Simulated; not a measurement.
# Zn2SeS: further runs on a relaxed guess

This session takes a relaxed cell of Zn2SeS and sets out to see whether it has a gap, which orbitals make up the states near it and how charge is shared, tighten the relaxation and compute its phonons.

Program: an electronic-structure code. Level of theory: DFT PBE, scalar-relativistic, plane waves, PAW. These are calculated values, not measurements.

1 further run of the same task is left out (it didn't finish).

## (1) The system as given

The structure is trigonal, space group P3m1 (No. 156). The conventional cell has a = 3.950 Å, b = 3.950 Å, c = 12.933 Å, α = 90.00°, β = 90.00°, γ = 120.00°. Zn (site symmetry 3m) has 1 S at 2.35 Å and 3 Se at 2.45 Å as nearest neighbours. Zn (site symmetry 3m) has 3 S at 2.39 Å and 1 Se at 2.48 Å as nearest neighbours. Around Zn (site symmetry 3m) lie 4 S at 2.37 to 2.40 Å. Around Zn (site symmetry 3m) lie 4 Se at 2.45 to 2.48 Å. Se (site symmetry 3m) has 4 Zn at 2.45 to 2.48 Å as nearest neighbours. Around S (site symmetry 3m) lie 4 Zn at 2.35 to 2.40 Å. Around S (site symmetry 3m) lie 4 Zn at 2.37 to 2.39 Å.

As a file:

```cif
data_structure
_symmetry_space_group_name_H-M 'P 1'
_symmetry_Int_Tables_number 1
_cell_length_a 3.9495
_cell_length_b 3.9495
_cell_length_c 12.9326
_cell_angle_alpha 90.000
_cell_angle_beta 90.000
_cell_angle_gamma 120.000
_cell_volume 174.70
loop_
_atom_site_label
_atom_site_type_symbol
_atom_site_fract_x
_atom_site_fract_y
_atom_site_fract_z
_atom_site_occupancy
Zn1 Zn 0.00000 0.00000 0.01080 1
Zn2 Zn 0.00000 0.00000 0.48956 1
Zn3 Zn 0.33333 0.66667 0.25002 1
Zn4 Zn 0.66667 0.33333 0.75027 1
Se1 Se 0.00000 0.00000 0.68146 1
Se2 Se 0.66667 0.33333 0.94182 1
S1 S 0.00000 0.00000 0.19287 1
S2 S 0.33333 0.66667 0.43320 1
```

It is the end of an earlier relaxation with the same method, from a generated guess; it is a trial structure. At a tolerance of 0.02 Å it has space group P3m1 (No. 156); it has 21.84 Å³/atom, an uncorrected energy of -0.75 eV/atom over the elements.

## (2) Bands, states and charges

Input file input.yaml:

```yaml
crystal:
  lattice:
    - [3.9495058258, 0.0, 0.0]
    - [-1.9747529129, 3.4203723776, 0.0]
    - [0.0, 0.0, 12.9326384227]
  atoms:
    - { symbol: Zn, position: [0.0, 0.0, 0.0107956592] }
    - { symbol: Zn, position: [0.0, 0.0, 0.4895630634] }
    - { symbol: Zn, position: [0.3333333333, 0.6666666667, 0.2500188333] }
    - { symbol: Zn, position: [0.6666666667, 0.3333333333, 0.7502678236] }
    - { symbol: Se, position: [0.0, 0.0, 0.6814562717] }
    - { symbol: Se, position: [0.6666666667, 0.3333333333, 0.9418240479] }
    - { symbol: S, position: [0.0, 0.0, 0.1928741961] }
    - { symbol: S, position: [0.3333333333, 0.6666666667, 0.4332001048] }
basis:
  ecutwfc: 420
kpoints:
  mp_grid: { grid: [12, 12, 2] }
  band_path:
    path:
      - [[0.0, 0.0, 0.0], [0.5, 0.0, 0.0], [0.33333333, 0.33333333, 0.0], [0.0, 0.0, 0.0], [0.0, 0.0, 0.5], [0.5, 0.0, 0.5], [0.33333333, 0.33333333, 0.5], [0.0, 0.0, 0.5]]
      - [[0.5, 0.0, 0.5], [0.5, 0.0, 0.0]]
      - [[0.33333333, 0.33333333, 0.5], [0.33333333, 0.33333333, 0.0]]
    npoints: 14
hamiltonian:
  xc: pbe
scf:
  occupations: { method: gaussian, width: 0.02 }
  n_extra_bands: 20
output:
  forces: true
  stress: true
  eigenvalues: true
  populations: true
  dos: { projected: true, de: 0.02, nscf_kmesh: { grid: [18, 18, 3] } }
  bader: true
  write_density: true
  write_potential: true
  elf: true
  volumetric_format: npy
```

Started as:

```bash
dft run input.yaml --threads 1 --pin off --max-ram 2560MiB --backend cpu --events-out ev --progress --plain --runs-dir out
```

The program printed:

```text
Warning: RAYON_NUM_THREADS=1 ignored (pool sized by the plan → 1); use --threads N
scf.n_extra_bands = 20 over 46 filled bands (N_el = 92.0): the run solves 66 bands
Engine: dft, x86_64-unknown-linux-gnu
Pseudopotentials: kind: paw
Pseudopotential: Zn, paw, valence charge 12, recommended cutoff 420 eV (normal), Zn.paw
Pseudopotential: Se, paw, valence charge 16, recommended cutoff 420 eV (normal), Se.paw
Pseudopotential: S, paw, valence charge 6, recommended cutoff 420 eV (normal), S.paw
Functional definition: PBE
  parameter kappa = 0.804
  parameter beta = 0.06672455060314922
  exchange = pbe_x(kappa = kappa, mu = beta*pi^2/3)
  correlation = pbe_c(beta = beta)
Crystal: 8 atoms, lattice volume = 174.704 Å³
Basis set: ecut = 420 eV, 3451 PW (Γ), exchange–correlation on 54×54×180 points (8 copies of the dense FFT grid, shifted against one another)
Bands: 66, of which v1, the nominal top of the filled ones, is band 46 counted from 1 (45 counted from 0)
Symmetry: 6 space group operations
Space group: P3m1 (ITA 156), of the structure as read, at distance tolerance 5.6e-5 Å
k-points: 38 of 288 (time reversal used)
Non-local potential: Zn, projectors of the file, l = 0: 2, l = 1: 2, l = 2: 3, l = 3: 1
Non-local potential: Se, projectors of the file, l = 0: 2, l = 1: 2, l = 2: 3, l = 3: 1
Non-local potential: S, projectors of the file, l = 0: 2, l = 1: 2, l = 2: 2
PAW form: soft (Blöchl's): semilocal exchange-correlation on the pseudo side does not see the compensation charge
PAW one-centre angular grid: Zn, 590 points (default); XC on 64 Gauss nodes
PAW one-centre angular grid: Se, 590 points (default); XC on 64 Gauss nodes
PAW one-centre angular grid: S, 110 points (default); XC on 64 Gauss nodes
Initial density: superposition of atomic densities (neutral atoms: chi_scale 0, normalization atom), corrected by the library's trained network
Initial wavefunctions: pseudopotential atomic-orbital guess
Functional: x = pbe(κ = 0.804, μ = 0.2195149727645171), c = pbe(β = 0.06672455060314922)
SCF iter   1: F=—  HF=-26024.430836 eV  |F-HF|=—  |Δ(HF+E_count)|=         —  Δρ=6.81e-4  dr2=1.84e-3  ethr=1.77e-3  ⟨swp⟩=6.1  Hψ=10925  notcnv=0  defer=167
preconditioner: auto → Resta (q_TF=auto, 2.452 Å⁻¹)  ε∞=4.5  [insulator: Δε(μ)=1.328 eV  Ē_g=12.739 eV  σ=0.020 eV  W_gap=1.00  n_scr=52 (ndim 8)  ℏωp=23.8 eV  f_vac=0.081  D(μ)=0.00/eV (n_scr^D=0)  ε∞_Penn≈4.5]
SCF iter   2: F=—  HF=-26024.430706 eV  |F-HF|=—  |Δ(HF+E_count)|=   1.30e-4  Δρ=4.64e-4  dr2=6.29e-4  ethr=2.00e-6  ⟨swp⟩=2.0  Hψ=4604  notcnv=0  defer=423
SCF iter   3: F=—  HF=-26024.430824 eV  |F-HF|=—  |Δ(HF+E_count)|=   1.18e-4  Δρ=3.39e-4  dr2=1.22e-4  ethr=6.84e-7  ⟨swp⟩=2.0  Hψ=3726  notcnv=0  defer=423
SCF iter   4: F=—  HF=-26024.430732 eV  |F-HF|=—  |Δ(HF+E_count)|=   9.23e-5  Δρ=1.03e-4  dr2=2.36e-5  ethr=1.32e-7  ⟨swp⟩=2.0  Hψ=3726  notcnv=0  defer=423
SCF iter   5: F=—  HF=-26024.430700 eV  |F-HF|=—  |Δ(HF+E_count)|=   3.17e-5  Δρ=5.66e-5  dr2=6.57e-6  ethr=2.56e-8  ⟨swp⟩=2.0  Hψ=3726  notcnv=0  defer=423
SCF iter   6: F=—  HF=-26024.430701 eV  |F-HF|=—  |Δ(HF+E_count)|=   1.56e-6  Δρ=2.02e-5  dr2=1.47e-6  ethr=7.14e-9  ⟨swp⟩=2.0  Hψ=3726  notcnv=0  defer=423
SCF iter   7: F=—  HF=-26024.430702 eV  |F-HF|=—  |Δ(HF+E_count)|=   1.08e-6  Δρ=7.62e-6  dr2=1.75e-7  ethr=1.60e-9  ⟨swp⟩=2.0  Hψ=3726  notcnv=0  defer=423
SCF iter   8: F=-26024.430703 eV  HF=-26024.430703 eV  |F-HF|=2.79e-9  |Δ(HF+E_count)|=   2.18e-7  Δρ=3.25e-6  dr2=1.72e-8  ethr=1.09e-10  ⟨swp⟩=14.7  Hψ=18760  notcnv=0
SCF 1 converged in 8 iterations: F = -26024.430703 eV  dr2 = 1.72e-8
NSCF: frozen V_eff on 129 k-points
NSCF: frozen V_eff on 101 k-points
SCF converged after 8 iterations
Free energy (F): -26024.430703 eV
Harris-Foulkes:  -26024.430703 eV  (|F-HF|=2.79e-9)
Internal energy: -26024.430703 eV  (E = F + TS)
E sigma→0 (E₀):  -26024.430703 eV
Fermi energy:    6.847754 eV
--- Per-component energies (eV) ---
  E_band       = -781.273911
  E_kinetic    = 974.091290
  E_local      = -14165.634768  (includes V_loc(G=0)·N_el)
  E_nonlocal   = 1323.290371
  E_hartree    = 6413.976889
  E_xc         = -950.173549
  E_vxc        = -577.502091  (∫ρ·V_xc dr)
  E_paw        = -12337.141135  (= ΣΔE_a)
  E_vpaw       = -1163.468403  (= ΣTr[D̂ρ^β])
  E_aug_tail   = -0.002592  (compensation charges beyond the density's cutoff)
  E_ewald      = -7282.837209
  E_smearing   = -0.000000  (= −TS)
  E_closure    = -0.000000  (closes the sum)
  Σ components = -26024.430703   (vs F -26024.430703, Δ=0.00e0)
--- Forces (eV/Å), atoms counted from 1 ---
  atom   1  Zn     0.00000000    -0.00000000     0.00763702
  atom   2  Zn     0.00000000     0.00000000    -0.00193264
  atom   3  Zn     0.00000000     0.00000000     0.00943371
  atom   4  Zn     0.00000000     0.00000000    -0.00528108
  atom   5  Se     0.00000000     0.00000000     0.00293995
  atom   6  Se     0.00000000     0.00000000     0.00033220
  atom   7  S      0.00000000     0.00000000    -0.00718632
  atom   8  S      0.00000000     0.00000000    -0.00593318
  max |Σ_I F_I| component: 9.67e-6 eV/Å
--- Stress (GPa, compression-positive) ---
       -0.018686       0.000000       0.000000
        0.000000      -0.018686      -0.000000
        0.000000      -0.000000       0.007235
  P = ⅓ Tr σ = -0.0100 GPa (-0.100 kbar)
--- Band table (eV; the first three rows and the last of 38) ---
  k-point 0: bands = ["-40.6083", "-40.6044", "-40.6032", "-40.6032", "-40.5997", "-40.5997", "-40.5936", "-40.5936", "-40.5910", "-40.5910", "-7.0694", "-6.6987", "-6.6901", "-6.2568", "-0.4487", "-0.4487", "-0.4338", "-0.4113", "-0.4113", "-0.3491", "-0.2864", "-0.2677", "-0.2677", "-0.2360", "-0.2360", "-0.0613", "-0.0613", "-0.0227", "-0.0227", "0.0573", "0.0573", "0.0810", "0.0810", "0.1793", "0.8605", "3.0412", "3.0615", "4.8744", "4.8744", "5.3017", "5.3017", "5.7520", "5.7520", "5.8809", "6.1798", "6.1798", "7.5155", "8.5157", "9.1062", "9.1579", "11.9380", "11.9380", "12.0925", "12.3786", "12.3786", "12.5133", "12.6520", "12.6959", "12.6959", "13.0563", "13.0563", "14.8302", "16.1336", "16.1336", "16.4103", "16.5780"]
  k-point 1: bands = ["-40.6083", "-40.6044", "-40.6032", "-40.6032", "-40.5997", "-40.5997", "-40.5936", "-40.5936", "-40.5910", "-40.5910", "-6.9885", "-6.9392", "-6.4134", "-6.3745", "-0.4481", "-0.4481", "-0.4380", "-0.4120", "-0.4120", "-0.3563", "-0.2669", "-0.2669", "-0.2369", "-0.2369", "-0.1338", "-0.1141", "-0.0604", "-0.0604", "-0.0231", "-0.0231", "0.0576", "0.0576", "0.0805", "0.0805", "1.5701", "1.6931", "4.6019", "4.8052", "4.8853", "4.8853", "5.2652", "5.2652", "5.8035", "5.8035", "6.1530", "6.1530", "8.3743", "8.4136", "8.7716", "9.0754", "11.7524", "12.0108", "12.0108", "12.1999", "12.2991", "12.2991", "12.7261", "12.7261", "12.9920", "12.9920", "13.8575", "14.1669", "16.3954", "16.3954", "16.6488", "16.7844"]
  k-point 2: bands = ["-40.6082", "-40.6044", "-40.6032", "-40.6032", "-40.5998", "-40.5997", "-40.5936", "-40.5935", "-40.5910", "-40.5910", "-7.0281", "-6.6643", "-6.6557", "-6.2338", "-0.4506", "-0.4394", "-0.4289", "-0.4062", "-0.4004", "-0.3439", "-0.2808", "-0.2668", "-0.2597", "-0.2311", "-0.2265", "-0.0631", "-0.0620", "-0.0279", "-0.0219", "0.0550", "0.0574", "0.0712", "0.0818", "0.1916", "0.9208", "3.0184", "3.0420", "4.5556", "4.7782", "4.9843", "5.2278", "5.3672", "5.6532", "5.6548", "5.8346", "6.1100", "8.0019", "8.8425", "9.4935", "9.5151", "11.7013", "11.8956", "12.0618", "12.0683", "12.2673", "12.5630", "12.7006", "12.7507", "12.8408", "13.2617", "13.2910", "14.6628", "15.6044", "15.8104", "16.5270", "16.8693"]
  k-point 37: bands = ["-40.6080", "-40.6042", "-40.6033", "-40.6033", "-40.5998", "-40.5998", "-40.5934", "-40.5933", "-40.5908", "-40.5908", "-6.1096", "-6.0791", "-6.0101", "-6.0077", "-0.3709", "-0.3136", "-0.2729", "-0.2434", "-0.2364", "-0.2329", "-0.1501", "-0.1399", "-0.0921", "-0.0802", "-0.0640", "-0.0537", "-0.0000", "0.0399", "0.0505", "0.0538", "0.2168", "0.2382", "0.2708", "0.3110", "1.2889", "1.4111", "1.5224", "1.5710", "2.5946", "3.0038", "3.2150", "3.4177", "4.0712", "4.3713", "4.3734", "4.4934", "10.0311", "10.0935", "10.5944", "10.9233", "11.5440", "11.9247", "12.4961", "12.7093", "12.7140", "13.6390", "13.7125", "13.7139", "14.8030", "15.1891", "15.3336", "15.3476", "15.4544", "15.7358", "16.2085", "16.4402"]
--- Löwdin populations: 8 sites ---
  site symbol       q [e]
     0     Zn     10.7529
     1     Zn     10.7439
     2     Zn     10.7385
     3     Zn     10.7628
     4     Se     17.0423
     5     Se     17.0440
     6      S      7.0707
     7      S      7.0694
  spilling = 0.008429 (of n_electrons = 92.000000)
--- Bader charges: 8 sites ---
  site symbol  charge [e]  shift [e]
     0     Zn      0.7758     0.0010
     1     Zn      0.8651     0.0010
     2     Zn      0.8913     0.0017
     3     Zn      0.7446     0.0002
     4     Se     -0.7463     0.0002
     5     Se     -0.7497     0.0002
     6      S     -0.8927     0.0018
     7      S     -0.8881     0.0017
  estimated error of the sums over rays = 3.6e-4 e
```

It took 2.8 min on 1 thread of Intel Xeon 6975P-C (Granite Rapids), shared host; peak memory 1.1 GiB.

Site by site:

| atom | Löwdin electrons | Bader charge (e) | Bader volume (Å³) |
| --- | --- | --- | --- |
| Zn1 | 10.75 | +0.78 | 14.8 |
| Zn2 | 10.74 | +0.87 | 14.7 |
| Zn3 | 10.74 | +0.89 | 14.7 |
| Zn4 | 10.76 | +0.74 | 15.4 |
| Se5 | 17.04 | -0.75 | 30.0 |
| Se6 | 17.04 | -0.75 | 30.3 |
| S7 | 7.07 | -0.89 | 27.2 |
| S8 | 7.07 | -0.89 | 27.6 |

The Löwdin counts miss 0.78 of the 92 electrons, which the atomic orbitals do not span, so they are no charges.

From bands.tsv, the levels nearest the gap at the path's corners, in eV from the valence-band top:

```tsv
point	band 43	band 44	band 45	band 46	band 47	band 48	band 49	band 50
Γ	-0.43	-0.30	0.00	0.00	1.34	2.34	2.93	2.98
M	-1.75	-1.59	-1.27	-0.93	2.69	2.84	3.24	3.81
K	-2.43	-2.01	-1.79	-1.47	3.88	4.27	4.45	4.69
Γ	-0.43	-0.30	0.00	0.00	1.34	2.34	2.93	2.98
A	-0.38	-0.38	-0.03	-0.03	2.19	2.23	2.59	2.90
L	-1.78	-1.58	-1.39	-1.02	3.03	3.22	3.38	3.54
H	-2.11	-1.81	-1.81	-1.69	3.85	3.91	4.42	4.74
A	-0.38	-0.38	-0.03	-0.03	2.19	2.23	2.59	2.90
L	-1.78	-1.58	-1.39	-1.02	3.03	3.22	3.38	3.54
M	-1.75	-1.59	-1.27	-0.93	2.69	2.84	3.24	3.81
H	-2.11	-1.81	-1.81	-1.69	3.85	3.91	4.42	4.74
K	-2.43	-2.01	-1.79	-1.47	3.88	4.27	4.45	4.69
```

Highest filled and lowest empty level along the path:

```
distance (1/Å)  highest filled (eV)  lowest empty (eV)
          0.00                 0.00               1.34
          0.26                -0.19               2.35
          0.52                -0.60               3.00
          0.79                -0.89               2.75
          0.99                -1.02               2.78
          1.15                -1.38               3.28
          1.30                -1.48               3.67
          1.45                -1.47               3.88
          1.75                -1.32               3.75
          2.05                -0.69               3.26
          2.36                -0.08               1.82
          2.54                 0.00               1.37
          2.61                -0.01               1.61
          2.68                -0.02               1.93
          2.75                -0.03               2.19
          3.01                -0.23               2.86
          3.28                -0.66               3.09
          3.54                -0.98               3.03
          3.75                -1.08               3.12
          3.90                -1.36               3.70
          4.05                -1.53               3.88
          4.20                -1.69               3.85
          4.50                -1.19               3.83
          4.81                -0.70               3.37
          5.11                -0.11               2.49
          5.28                -1.02               3.03
          5.35                -0.99               2.94
          5.42                -0.95               2.79
          5.49                -0.94               2.70
          5.54                -1.69               3.87
          5.61                -1.63               3.97
          5.68                -1.51               3.94
          5.75                -1.47               3.88
```

States per cell in windows of 1 eV, from dos.tsv and pdos.tsv (zero at the valence-band top):

```csv
from,to,total,Zn 4s,Zn 3d,Se 4p,S 3p
-6,-5,3.13,0.15,2.55,0.11,0.22
-5,-4,5.29,1.35,0.62,1.49,1.57
-4,-3,2.72,0.28,0.29,0.81,1.14
-3,-2,5.72,0.18,0.39,1.95,2.91
-2,-1,7.48,0.07,0.48,3.56,3.04
-1,0,2.32,0.01,0.16,1.58,0.49
0,1,0.01,0.00,0.00,0.01,0.00
1,2,0.03,0.02,0.00,0.00,0.00
2,3,0.72,0.35,0.00,0.06,0.09
3,4,4.80,1.86,0.01,0.47,0.49
4,5,4.40,1.21,0.01,0.41,0.39
5,6,4.62,0.51,0.01,0.23,0.18
6,7,6.14,0.22,0.01,0.14,0.12
```

Below -6 eV lie 65 or so more states.

Density in a lattice plane of the grid's cell (edges 3.95 and 12.93 Å, at 0.000 of the third edge), which holds Zn and Se and S.

Ten even steps from ' ' (0.02 e/Å³) to '@' (37.03 e/Å³):
```
                
                
                
                
                
##..          ..
--              
                
                
@@..          ..
..              
                
                
                
                
                
                
                
..              
@@..          ..
```
Columns run along the first of these edges and rows up along the second, over one cell in 8 and 20 even steps from the bottom left corner. Atoms in the plane (fractional): Zn at (0.00, 0.01), Zn at (0.00, 0.49), Se at (0.00, 0.68), S at (0.00, 0.19).

ELF in the same plane.

Ten even steps from ' ' (0.00) to '@' (0.84):
```
::::--##%%##--::
....--**##**--..
      ::--::    
----..........--
%%%%##::..::##%%
::##@@==..==@@##
++%%%%==  ==%%%%
@@%%**..  ..**%%
..::..      ..::
    ::==++==::  
  ..::##%%##::..
....--**##**--..
      ::--::    
++==..........==
@@@@%%::..::%%@@
  ##@@==..==@@##
@@@@%%--  --%%@@
**++--      --++
  ..............
    ::++##++::  
```
Columns run along the first of these edges and rows up along the second, over one cell in 8 and 20 even steps from the bottom left corner. Atoms in the plane (fractional): Zn at (0.00, 0.01), Zn at (0.00, 0.49), Se at (0.00, 0.68), S at (0.00, 0.19).

Both are smooth fields of the valence electrons: close to the nuclei they are not physical.

Outside the cores ELF peaks at 0.90 on the S–Zn line, 0.8 Å from S; 0.89 in the shell around S, 0.7 Å from S; 0.83 on the Se–Zn line, 0.9 Å from Se.

[end of part 1 of 2]
